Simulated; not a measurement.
# BeRe3: one candidate structure, part 2 of 2

Where does BeRe3 go from the start given, BiF3 (D0_3) type (Fm-3m, No. 225)?

DFT PBE, scalar-relativistic, plane waves, PAW.

**4. Full relaxation**

input.yaml

```yaml
crystal:
  lattice:
    - [0.0, 3.0173470666, 3.0173470666]
    - [3.0173470666, 0.0, 3.0173470666]
    - [3.0173470666, 3.0173470666, 0.0]
  atoms:
    - { symbol: Be, position: [0.0, 0.0, 0.0] }
    - { symbol: Re, position: [0.5, 0.5, 0.5] }
    - { symbol: Re, position: [0.25, 0.25, 0.25] }
    - { symbol: Re, position: [0.75, 0.75, 0.75] }
basis:
  ecutwfc: 420
kpoints:
  mp_grid: { grid: [14, 14, 14] }
hamiltonian:
  xc: pbe
scf:
  occupations: { method: gaussian, width: 0.1 }
output:
  forces: true
  stress: true
  eigenvalues: true
  write_density: true
  write_potential: true
  elf: true
  volumetric_format: npy
relax:
  adjacent_minimum: "off"
  f_tol: 0.01
  max_steps: 80
  cell: { stress_tol: 0.05 }
```

Run with:

```sh
$ dft run input.yaml --threads 1 --pin off --max-ram 2560MiB --backend cpu --events-out ev --progress --plain --runs-dir out
```

What it wrote:

```text
Warning: RAYON_NUM_THREADS=1 ignored (pool sized by the plan → 1); use --threads N
Engine: dft, aarch64-unknown-linux-gnu
Pseudopotentials: kind: paw
Pseudopotential: Be, paw, valence charge 2, recommended cutoff 420 eV (normal), Be.paw
Pseudopotential: Re, paw, valence charge 15, recommended cutoff 420 eV (normal), Re.paw
Functional definition: PBE
  parameter kappa = 0.804
  parameter beta = 0.06672455060314922
  exchange = pbe_x(kappa = kappa, mu = beta*pi^2/3)
  correlation = pbe_c(beta = beta)
Crystal: 4 atoms, lattice volume = 54.942 Å³
Basis set: ecut = 420 eV, 1067 PW (Γ), exchange–correlation on 60×60×60 points (8 copies of the dense FFT grid, shifted against one another)
Bands: 29, of which v1, the nominal top of the filled ones, is band 24 counted from 1 (23 counted from 0)
Symmetry: 48 space group operations
Space group: Fm-3m (ITA 225), of the structure as read, at distance tolerance 3.8e-5 Å
k-points: 104 of 2744
Non-local potential: Be, projectors of the file, l = 0: 2, l = 1: 2, l = 2: 1
Non-local potential: Re, projectors of the file, l = 0: 3, l = 1: 2, l = 2: 2, l = 3: 1
PAW form: soft (Blöchl's): semilocal exchange-correlation on the pseudo side does not see the compensation charge
PAW one-centre angular grid: Be, 110 points (default); XC on 64 Gauss nodes
PAW one-centre angular grid: Re, 590 points (default); XC on 64 Gauss nodes
Initial density: superposition of atomic densities (neutral atoms: chi_scale 0, normalization atom), corrected by the library's trained network
Initial wavefunctions: pseudopotential atomic-orbital guess
Functional: x = pbe(κ = 0.804, μ = 0.2195149727645171), c = pbe(β = 0.06672455060314922)
SCF iter   1: F=—  HF=-32696.430826 eV  |F-HF|=—  |Δ(HF+E_count)|=         —  Δρ=1.54e-2  dr2=2.15e-1  ethr=1.77e-3  ⟨swp⟩=5.1  Hψ=11679  notcnv=0
preconditioner: auto → Kerker (q_TF=auto, 2.658 Å⁻¹)  [metal: Δε(μ)=0.016 eV  Ē_g=5.564 eV  σ=0.100 eV  W_gap=0.09  n_scr=14 (ndim 8)  ℏωp=24.0 eV  f_vac=0.000  D(μ)=2.10/eV (n_scr^D=14)]
SCF iter   2: F=—  HF=-32696.408556 eV  |F-HF|=—  |Δ(HF+E_count)|=   2.23e-2  Δρ=7.97e-3  dr2=5.61e-2  ethr=4.56e-4  ⟨swp⟩=1.0  Hψ=3848  notcnv=0
SCF iter   3: F=—  HF=-32696.400644 eV  |F-HF|=—  |Δ(HF+E_count)|=   7.91e-3  Δρ=7.88e-4  dr2=2.55e-4  ethr=1.19e-4  ⟨swp⟩=2.0  Hψ=3384  notcnv=0
SCF iter   4: F=—  HF=-32696.400603 eV  |F-HF|=—  |Δ(HF+E_count)|=   4.09e-5  Δρ=1.21e-4  dr2=1.11e-5  ethr=5.42e-7  ⟨swp⟩=2.0  Hψ=4085  notcnv=0
SCF iter   5: F=—  HF=-32696.400610 eV  |F-HF|=—  |Δ(HF+E_count)|=   6.65e-6  Δρ=2.79e-5  dr2=4.57e-7  ethr=2.35e-8  ⟨swp⟩=2.1  Hψ=3468  notcnv=0  defer=6
SCF iter   6: F=-32696.400610 eV  HF=-32696.400610 eV  |F-HF|=2.27e-8  |Δ(HF+E_count)|=   1.25e-7  Δρ=6.66e-6  dr2=3.24e-8  ethr=2.13e-10  ⟨swp⟩=11.4  Hψ=19270  notcnv=0
SCF 1 converged in 6 iterations: F = -32696.400610 eV  dr2 = 3.24e-8
relax step   1: F+E_penalty+E_count = -32696.40060977 eV  Δ(F+E_penalty+E_count) = +0.000e0 eV  max|allowed force component| = 1.041e-17 eV/Å  Δτ_max = 0.0000 Å  P = +0.124 GPa  Ω = 54.942 Å³  (6 SCF iters, dr2 threshold 1.00e-7 eV, accepted)
Crystal: 4 atoms, lattice volume = 55.008 Å³
Initial density: handed on by an earlier stage of this run
Initial wavefunctions: those handed on with the density
iter 1 solved again at ethr=6.21e-9 eV; its pass at ethr=3.10e-3 eV (dr2=2.92e-6 eV) is discarded
SCF iter   1: F=—  HF=-32696.400517 eV  |F-HF|=—  |Δ(HF+E_count)|=         —  Δρ=6.92e-5  dr2=3.19e-6  ethr=6.21e-9  ⟨swp⟩=2.0  Hψ=13560  notcnv=0
preconditioner: auto → Kerker (q_TF=auto, 2.658 Å⁻¹)  [metal: Δε(μ)=0.020 eV  Ē_g=5.541 eV  σ=0.100 eV  W_gap=0.11  n_scr=14 (ndim 8)  ℏωp=24.0 eV  f_vac=0.000  D(μ)=2.07/eV (n_scr^D=14)]
SCF iter   2: F=—  HF=-32696.400527 eV  |F-HF|=—  |Δ(HF+E_count)|=   9.76e-6  Δρ=4.13e-5  dr2=1.10e-6  ethr=6.21e-9  ⟨swp⟩=1.3  Hψ=3065  notcnv=0
iter 3 did not close the SCF: its close was put off for the readings that it lacked (scf_convergence_deferred on its scf_iter line)
SCF iter   3: F=-32696.400527 eV  HF=-32696.400527 eV  |F-HF|=1.11e-8  |Δ(HF+E_count)|=   1.49e-7  Δρ=4.41e-6  dr2=1.66e-8  ethr=2.34e-9  ⟨swp⟩=2.0  Hψ=4018  notcnv=0
iter 4 did not close the SCF: its close was put off for the readings that it lacked (scf_convergence_deferred on its scf_iter line)
SCF iter   4: F=-32696.400527 eV  HF=-32696.400527 eV  |F-HF|=6.37e-10  |Δ(HF+E_count)|=   5.85e-9  Δρ=1.47e-6  dr2=1.18e-9  ethr=3.54e-11  ⟨swp⟩=2.0  Hψ=4016  notcnv=0
iter 5 did not close the SCF: its close was put off for the readings that it lacked (scf_convergence_deferred on its scf_iter line)
SCF iter   5: F=-32696.400527 eV  HF=-32696.400527 eV  |F-HF|=3.64e-12  |Δ(HF+E_count)|=  3.42e-10  Δρ=2.38e-7  dr2=2.93e-11  ethr=2.52e-12  ⟨swp⟩=2.0  Hψ=4168  notcnv=0
SCF iter   6: F=-32696.400527 eV  HF=-32696.400527 eV  |F-HF|=7.28e-12  |Δ(HF+E_count)|=  7.28e-12  Δρ=5.63e-8  dr2=2.77e-12  ethr=1.00e-12  ⟨swp⟩=4.0  Hψ=12505  notcnv=0
SCF 2 converged in 6 iterations: F = -32696.400527 eV  dr2 = 2.77e-12
relax step   2: F+E_penalty+E_count = -32696.40052651 eV  Δ(F+E_penalty+E_count) = +8.325e-5 eV  max|allowed force component| = 1.793e-17 eV/Å  Δτ_max = 0.0000 Å  P = -0.239 GPa  Ω = 55.008 Å³  energy of the carried Pulay correction = -5.966e-5 eV  (6 SCF iters, rejected (line search))
Crystal: 4 atoms, lattice volume = 54.965 Å³
iter 1 solved again at ethr=2.31e-9 eV; its pass at ethr=3.10e-3 eV (dr2=1.08e-6 eV) is discarded
SCF iter   1: F=—  HF=-32696.400588 eV  |F-HF|=—  |Δ(HF+E_count)|=         —  Δρ=4.35e-5  dr2=1.18e-6  ethr=2.31e-9  ⟨swp⟩=2.0  Hψ=13563  notcnv=0
preconditioner: auto → Kerker (q_TF=auto, 2.658 Å⁻¹)  [metal: Δε(μ)=0.021 eV  Ē_g=5.546 eV  σ=0.100 eV  W_gap=0.12  n_scr=14 (ndim 8)  ℏωp=24.0 eV  f_vac=0.000  D(μ)=2.07/eV (n_scr^D=14)]
SCF iter   2: F=—  HF=-32696.400598 eV  |F-HF|=—  |Δ(HF+E_count)|=   9.90e-6  Δρ=2.62e-5  dr2=4.28e-7  ethr=2.31e-9  ⟨swp⟩=1.2  Hψ=3043  notcnv=0
SCF iter   3: F=—  HF=-32696.400598 eV  |F-HF|=—  |Δ(HF+E_count)|=   5.72e-8  Δρ=2.39e-6  dr2=4.30e-9  ethr=9.11e-10  ⟨swp⟩=2.0  Hψ=4094  notcnv=0
SCF iter   4: F=—  HF=-32696.400598 eV  |F-HF|=—  |Δ(HF+E_count)|=   1.74e-9  Δρ=7.62e-7  dr2=3.40e-10  ethr=9.16e-12  ⟨swp⟩=2.3  Hψ=4729  notcnv=0
iter 5 did not close the SCF: its close was put off for the readings that it lacked (scf_convergence_deferred on its scf_iter line)
SCF iter   5: F=-32696.400598 eV  HF=-32696.400598 eV  |F-HF|=7.28e-12  |Δ(HF+E_count)|=  1.20e-10  Δρ=1.28e-7  dr2=7.52e-12  ethr=1.00e-12  ⟨swp⟩=2.0  Hψ=4107  notcnv=0
SCF iter   6: F=-32696.400598 eV  HF=-32696.400598 eV  |F-HF|=1.46e-11  |Δ(HF+E_count)|=  7.28e-12  Δρ=2.48e-8  dr2=3.29e-13  ethr=1.00e-12  ⟨swp⟩=3.7  Hψ=11288  notcnv=0
SCF 3 converged in 6 iterations: F = -32696.400598 eV  dr2 = 3.29e-13
relax step   3: F+E_penalty+E_count = -32696.40059805 eV  Δ(F+E_penalty+E_count) = +1.172e-5 eV  max|allowed force component| = 1.648e-17 eV/Å  Δτ_max = 0.0000 Å  P = -0.000 GPa  Ω = 54.965 Å³  energy of the carried Pulay correction = -2.036e-5 eV  (6 SCF iters, accepted)
Initial wavefunctions: pseudopotential atomic-orbital guess (no wavefunctions were taken with the density)
iter 1 solved again at ethr=2.77e-8 eV; its pass at ethr=3.10e-3 eV (dr2=1.30e-5 eV) is discarded
SCF iter   1: F=—  HF=-32696.400591 eV  |F-HF|=—  |Δ(HF+E_count)|=         —  Δρ=4.94e-7  dr2=1.47e-10  ethr=2.77e-8  ⟨swp⟩=3.6  Hψ=19359  notcnv=0
eigensolver tolerance schedule: the retry pair's looser diagonalisation over-reported the residual by 88872.33 of it (diagonalisation noise at 3.89 of the residual, at the tolerance the schedule requests for it); recorded, not acted on — ethr = c·dr2/N_el stays at c = 1.0e-1
SCF iter   2: F=—  HF=-32696.400601 eV  |F-HF|=—  |Δ(HF+E_count)|=   9.90e-6  Δρ=2.47e-7  dr2=2.02e-11  ethr=1.00e-12  ⟨swp⟩=3.3  Hψ=7274  notcnv=0
iter 3 did not close the SCF: its close was put off for the readings that it lacked (scf_convergence_deferred on its scf_iter line)
SCF iter   3: F=-32696.400601 eV  HF=-32696.400601 eV  |F-HF|=1.46e-11  |Δ(HF+E_count)|=  3.64e-12  Δρ=1.76e-7  dr2=1.07e-11  ethr=1.00e-12  ⟨swp⟩=1.0  Hψ=3016  notcnv=0
iter 4 did not close the SCF: its close was put off for the readings that it lacked (scf_convergence_deferred on its scf_iter line)
SCF iter   4: F=-32696.400601 eV  HF=-32696.400601 eV  |F-HF|=1.82e-11  |Δ(HF+E_count)|=  3.64e-12  Δρ=2.90e-8  dr2=5.84e-13  ethr=1.00e-12  ⟨swp⟩=1.0  Hψ=3016  notcnv=0
iter 5 did not close the SCF: its close was put off for the readings that it lacked (scf_convergence_deferred on its scf_iter line)
SCF iter   5: F=-32696.400601 eV  HF=-32696.400601 eV  |F-HF|=1.09e-11  |Δ(HF+E_count)|=  1.09e-11  Δρ=1.78e-8  dr2=2.23e-13  ethr=1.00e-12  ⟨swp⟩=1.0  Hψ=3016  notcnv=0
iter 6 did not close the SCF: its close was put off for the readings that it lacked (scf_convergence_deferred on its scf_iter line)
SCF iter   6: F=-32696.400601 eV  HF=-32696.400601 eV  |F-HF|=7.28e-12  |Δ(HF+E_count)|=  7.28e-12  Δρ=1.02e-8  dr2=6.79e-14  ethr=1.00e-12  ⟨swp⟩=1.0  Hψ=3016  notcnv=0
SCF iter   7: F=-32696.400601 eV  HF=-32696.400601 eV  |F-HF|=7.28e-12  |Δ(HF+E_count)|=  7.28e-12  Δρ=4.56e-9  dr2=1.32e-14  ethr=1.00e-12  ⟨swp⟩=2.0  Hψ=8874  notcnv=0
SCF 4 converged in 7 iterations: F = -32696.400601 eV  dr2 = 1.32e-14
relax step   4: F+E_penalty+E_count = -32696.40060126 eV  Δ(F+E_penalty+E_count) = -3.212e-6 eV  max|allowed force component| = 1.070e-17 eV/Å  Δτ_max = 0.0000 Å  P = +0.000 GPa  Ω = 54.965 Å³  stress off target by 6.31e-5 GPa  SCF on the basis re-selected at this cell (its energy is not comparable with the rows above)  (7 SCF iters)
basis re-selected at this cell: Δ(F+E_penalty+E_count) = -3.212e-6 eV, ΔP = +0.000 GPa vs the last step (what re-selecting the basis moved, of the pressure what is left beyond the Pulay correction that the steps carried, after the strain that the cell walked since its last selection, with what the two solves' SCF thresholds leave and, on support functions, any second-order correction that the steps lacked; it is no measure of the basis error at this ecutwfc). This SCF's stress stands 6.31e-5 GPa from its target on what of the cell is left free (relax.cell.stress_tol is 5.00e-2 GPa) and its largest allowed force component is 1.07e-17 eV/Å (relax.f_tol is 1.00e-2 eV/Å): within both
SCF converged after 7 iterations
Free energy (F): -32696.400601 eV
Harris-Foulkes:  -32696.400601 eV  (|F-HF|=7.28e-12)
Internal energy: -32696.390249 eV  (E = F + TS)
E sigma→0 (E₀):  -32696.395425 eV
Entropy (-TS):   -0.010352 eV (-2.588 meV/atom)
Fermi energy:    20.630625 eV
--- Per-component energies (eV) ---
  E_band       = -352.441288
  E_kinetic    = 1640.880225
  E_local      = -2955.065065  (includes V_loc(G=0)·N_el)
  E_nonlocal   = 149.387227
  E_hartree    = 1087.712662
  E_xc         = -1230.513291
  E_vxc        = -931.423861  (∫ρ·V_xc dr)
  E_paw        = -26036.371829  (= ΣΔE_a)
  E_vpaw       = -431.644917  (= ΣTr[D̂ρ^β])
  E_aug_tail   = -0.000221  (compensation charges beyond the density's cutoff)
  E_ewald      = -5352.419956
  E_smearing   = -0.010352  (= −TS)
  E_closure    = -0.000000  (closes the sum)
  Σ components = -32696.400601   (vs F -32696.400601, Δ=0.00e0)
--- Forces (eV/Å), atoms counted from 1 ---
  atom   1  Be     0.00000000    -0.00000000    -0.00000000
  atom   2  Re     0.00000000    -0.00000000     0.00000000
  atom   3  Re    -0.00000000    -0.00000000    -0.00000000
  atom   4  Re    -0.00000000     0.00000000     0.00000000
  max |Σ_I F_I| component: 1.04e-17 eV/Å
--- Stress (GPa, compression-positive) ---
        0.000063       0.000000       0.000000
        0.000000       0.000063       0.000000
        0.000000       0.000000       0.000063
  P = ⅓ Tr σ = 0.0001 GPa (0.001 kbar)
--- Band table (eV; the first three rows and the last of 104) ---
  k-point 0: bands = ["-60.0612", "-59.2448", "-59.2247", "-22.0782", "-22.0782", "-22.0782", "-21.2780", "-21.2780", "-21.2780", "-20.9190", "-20.9190", "-20.9190", "10.5423", "15.0595", "15.0595", "16.2062", "16.2062", "16.2062", "17.4769", "17.4769", "17.4769", "22.2597", "22.2597", "22.2597", "22.3720", "22.3720", "23.4664", "23.4664", "25.0446"]
  k-point 1: bands = ["-60.0607", "-59.2449", "-59.2251", "-22.0820", "-22.0820", "-22.0806", "-21.2727", "-21.2727", "-21.2649", "-20.9303", "-20.9204", "-20.9204", "10.6297", "15.0705", "15.0705", "16.1137", "16.2693", "16.2693", "17.4728", "17.4728", "17.5131", "21.9334", "22.0810", "22.0810", "22.3466", "22.3466", "23.4947", "23.4947", "25.1881"]
  k-point 2: bands = ["-60.0594", "-59.2451", "-59.2263", "-22.0923", "-22.0923", "-22.0859", "-21.2582", "-21.2582", "-21.2292", "-20.9624", "-20.9243", "-20.9243", "10.8872", "15.1135", "15.1135", "15.9215", "16.4261", "16.4261", "17.4796", "17.4796", "17.5023", "21.2611", "21.6397", "21.6397", "22.2972", "22.2972", "23.4801", "23.4801", "25.5938"]
  k-point 103: bands = ["-60.0482", "-59.2430", "-59.2405", "-22.2377", "-22.1270", "-22.0634", "-21.3174", "-21.0309", "-21.0239", "-21.0179", "-21.0071", "-21.0026", "14.2380", "14.5179", "14.5767", "15.5254", "16.9375", "17.1374", "17.4237", "18.1633", "18.3948", "18.8157", "20.5286", "20.6698", "21.1564", "21.7490", "21.8382", "22.2091", "23.7333"]
--- Relaxed structure (3 steps of the walk, 2 accepted, 1 SCFs on fresh bases) ---
  F+E_penalty+E_count = -32696.40060126 eV   max|allowed force component| = 1.070e-17 eV/Å   (the final SCF, on the basis selected at the relaxed cell)
  cell:  # Å, volume = 54.9645 Å³
    - [3.8215290246716934e-35, 3.017756038188215, 3.017756038188215]
    - [3.017756038188215, -3.1846075205597443e-35, 3.017756038188215]
    - [3.017756038188215, 3.017756038188215, 1.9107645123358462e-35]
  atoms:
    - { symbol: Be, position: [-3.320509693569445e-36, 1.0284879457594839e-36, 3.521792056691566e-36] }
    - { symbol: Re, position: [0.5, 0.5, 0.5] }
    - { symbol: Re, position: [0.25, 0.25, 0.25] }
    - { symbol: Re, position: [0.7500000000000001, 0.7500000000000001, 0.7500000000000001] }
```

Wall time 34 s (1 thread of Arm Neoverse V2, shared host); peak memory 0.42 GiB.

Step by step:

```
step  E - E(step 1) (eV/cell)  largest force component (eV/Å)  pressure (GPa)  volume (Å³)
   1                   0.0000                          0.0000            0.12        54.94
   2                   0.0001                          0.0000           -0.24        55.01
   3                   0.0000                          0.0000            0.00        54.96
   4                   0.0000                          0.0000            0.00        54.96
```

Step 1 is the start. Step 4 repeats the geometry before it on a plane-wave basis chosen anew for that cell, so its energy need not be comparable with the rows above. Step 2 was tried and not accepted.

Lengths and angles in the start's conventional setting:

|  | before | after | change |
| --- | --- | --- | --- |
| a (Å) | 6.035 | 6.036 | 0.0 % |
| b (Å) | 6.035 | 6.036 | 0.0 % |
| c (Å) | 6.035 | 6.036 | 0.0 % |
| volume (Å³/atom) | 13.74 | 13.74 | 0.0 % |
| shortest distance (Å) | 2.613 | 2.613 | 0.0 % |
| space group (0.01 Å) | Fm-3m | Fm-3m | same |

The run keeps the 48 symmetry operations of the start, so it could not have lowered the symmetry.

Axes a, b and c in the maps are those of this run's conventional cell (a, b, c = 6.036, 6.036, 6.036 Å).

Density in a lattice plane of the grid's cell (edges 6.04 and 6.04 Å, at 0.000 of the third edge), which holds Be and Re.

Values in e/Å³, 12 rows by 12 columns:
```
0.18 0.22 0.22 0.26 0.50 2.66 5.01 2.66 0.50 0.26 0.22 0.22
0.21 0.22 0.25 0.30 0.37 0.50 0.62 0.50 0.38 0.30 0.25 0.22
0.24 0.26 0.30 0.32 0.30 0.26 0.24 0.26 0.30 0.32 0.30 0.26
0.62 0.50 0.37 0.30 0.25 0.22 0.21 0.22 0.25 0.30 0.38 0.50
5.01 2.66 0.50 0.26 0.22 0.22 0.18 0.22 0.22 0.26 0.50 2.66
6.40 5.01 0.62 0.24 0.21 0.18 0.04 0.18 0.21 0.24 0.62 5.01
5.01 2.66 0.50 0.26 0.22 0.22 0.18 0.22 0.22 0.26 0.50 2.66
0.62 0.50 0.38 0.30 0.25 0.22 0.21 0.22 0.25 0.30 0.37 0.50
0.24 0.26 0.30 0.32 0.30 0.26 0.24 0.26 0.30 0.32 0.30 0.26
0.21 0.22 0.25 0.30 0.38 0.50 0.62 0.50 0.37 0.30 0.25 0.22
0.18 0.22 0.22 0.26 0.50 2.66 5.01 2.66 0.50 0.26 0.22 0.22
0.04 0.18 0.21 0.24 0.62 5.01 6.40 5.01 0.62 0.24 0.21 0.18
```
Columns run along the first of these edges and rows up along the second, over one cell in 12 and 12 even steps from the bottom left corner. Atoms in the plane (fractional): Be at (0.00, 0.00), Be at (0.50, 0.50), Re at (0.00, 0.50), Re at (0.50, 1.00).

ELF in the same plane.

Ten even steps from '0' (0.00) to '9' (0.68):
```
002566532599899523566520
235666654479997445666653
666666666433333466666666
666655666643234666655666
456665556665456665556665
234666655666666655666643
333466666666666666666433
997445666653235666654479
899523566520002566532599
379622466410001466422697
899523566520002566532599
997445666653235666654479
333466666666666666666433
234666655666666655666643
456665556665456665556665
666655666643234666655666
666666666433333466666666
235666654479997445666653
002566532599899523566520
001466422697379622466410
```
Columns run along the first of these edges and rows up along the second, over one cell in 24 and 20 even steps from the bottom left corner. Atoms in the plane (fractional): Be at (0.00, 0.00), Be at (0.50, 0.50), Re at (0.00, 0.50), Re at (0.50, 1.00).

Both are smooth fields of the valence electrons: close to the nuclei they are not physical.

Maxima of ELF outside the ion cores: 0.48 between the atoms, 1.6 Å from Re; 0.45 beside Be, off the lines to its neighbours, 1.1 Å from Be; 0.45 in the shell around Be, 1.0 Å from Be.

**5. A run with other settings**

input.yaml

```yaml
crystal:
  lattice:
    - [0.0, 3.0177560382, 3.0177560382]
    - [3.0177560382, 0.0, 3.0177560382]
    - [3.0177560382, 3.0177560382, 0.0]
  atoms:
    - { symbol: Be, position: [0.0, 0.0, 0.0] }
    - { symbol: Re, position: [0.5, 0.5, 0.5] }
    - { symbol: Re, position: [0.25, 0.25, 0.25] }
    - { symbol: Re, position: [0.75, 0.75, 0.75] }
basis:
  ecutwfc: 420
kpoints:
  mp_grid: { grid: [1, 1, 1] }
hamiltonian:
  xc: pbe
scf:
  occupations: { method: gaussian, width: 0.1 }
  max_iter: 60
output:
  forces: true
  eigenvalues: true
  stress: true
```

Run with:

```sh
$ dft run input.yaml --threads 1 --pin off --max-ram 2560MiB --backend cpu --events-out ev --progress --plain --runs-dir out
```

What it wrote, cut to the lines that bear on the results:

```text
Warning: RAYON_NUM_THREADS=1 ignored (pool sized by the plan → 1); use --threads N
[...]
[... 4 set-up lines as earlier in the session ...]
[...]
Crystal: 4 atoms, lattice volume = 54.965 Å³
Basis set: ecut = 420 eV, 1067 PW (Γ), exchange–correlation on 60×60×60 points (8 copies of the dense FFT grid, shifted against one another)
Bands: 29, of which v1, the nominal top of the filled ones, is band 24 counted from 1 (23 counted from 0)
[... 2 set-up lines as earlier in the session ...]
k-points: 1
[...]
SCF iter   1: F=—  HF=-32692.066904 eV  |F-HF|=—  |Δ(HF+E_count)|=         —  Δρ=8.46e-2  dr2=2.01e0  ethr=1.77e-3  ⟨swp⟩=6.0  Hψ=107  notcnv=0
[...]
SCF iter   9: F=-32691.558683 eV  HF=-32691.558683 eV  |F-HF|=2.98e-10  |Δ(HF+E_count)|=   1.48e-8  Δρ=6.40e-7  dr2=3.50e-10  ethr=2.13e-10  ⟨swp⟩=4.0  Hψ=83  notcnv=0
[...]
SCF converged after 9 iterations
Free energy (F): -32691.558683 eV
[...]
E sigma→0 (E₀):  -32691.500527 eV
Entropy (-TS):   -0.116313 eV (-29.078 meV/atom)
Fermi energy:    22.805721 eV
[...]
--- Forces (eV/Å), atoms counted from 1 ---
  atom   1  Be    -0.00000000    -0.00000000    -0.00000000
  atom   2  Re     0.00000000     0.00000000    -0.00000000
  atom   3  Re     0.00000000    -0.00000000    -0.00000000
  atom   4  Re     0.00000000     0.00000000     0.00000000
[...]
--- Stress (GPa, compression-positive) ---
       12.185351       0.000000      -0.000000
       -0.000000      12.185351      -0.000000
        0.000000       0.000000      12.185351
  P = ⅓ Tr σ = 12.1854 GPa (121.854 kbar)
--- Band table (eV) ---
[...]
```

Run time: 0.52 s. Hardware: 1 thread of Arm Neoverse V2, shared host; peak memory 0.26 GiB.

**6. Checking the result**

The run converged and reported no error. Convergence says nothing about whether the input makes sense.

The suspect setting: kpoints.mp_grid.grid is [1, 1, 1]. The zone is sampled at a single point, which suits only large cells or molecules.

The way back: set kpoints.mp_grid.grid to [14, 14, 14].

```tsv
run	ending	energy change	pressure (GPa)	gap (eV)	force (eV/Å)	cycles	time
step 4	converged	0	0.0	0.00	0.00	-	34 s
altered	converged	+1.21 eV/atom	12.2	0.00	0.00	9	0.52 s
```

Changing the k-point mesh moves the energy by +1.21 eV/atom, and the pressure goes from 0.0 to 12.2 GPa. Sampling errors of the energy have no fixed sign.

**7. Results**

This closing draws on all 2 parts. Changes of volume or cell count from the first structure of part 1.

Formation energies count from the elements, computed with the same settings in runs not shown here.

```
                          quantity                                                                      value
               cell (conventional)  a = 6.036 Å, b = 6.036 Å, c = 6.036 Å, α = 90.00°, β = 90.00°, γ = 90.00°
                       space group                                                            Fm-3m (No. 225)
                            volume                                                              13.74 Å³/atom
                   gap on the mesh                                                               none (metal)
formation energy from the elements                                                             +0.150 eV/atom
```

What this shows: The space group stayed Fm-3m, and from the first guess the volume went from 14.47 to 13.74 Å³/atom. The formation energy of +0.15 eV/atom is positive, so the elements lie lower than this structure; another structure of the compound can lie lower. Spin-orbit coupling is left out for Re.
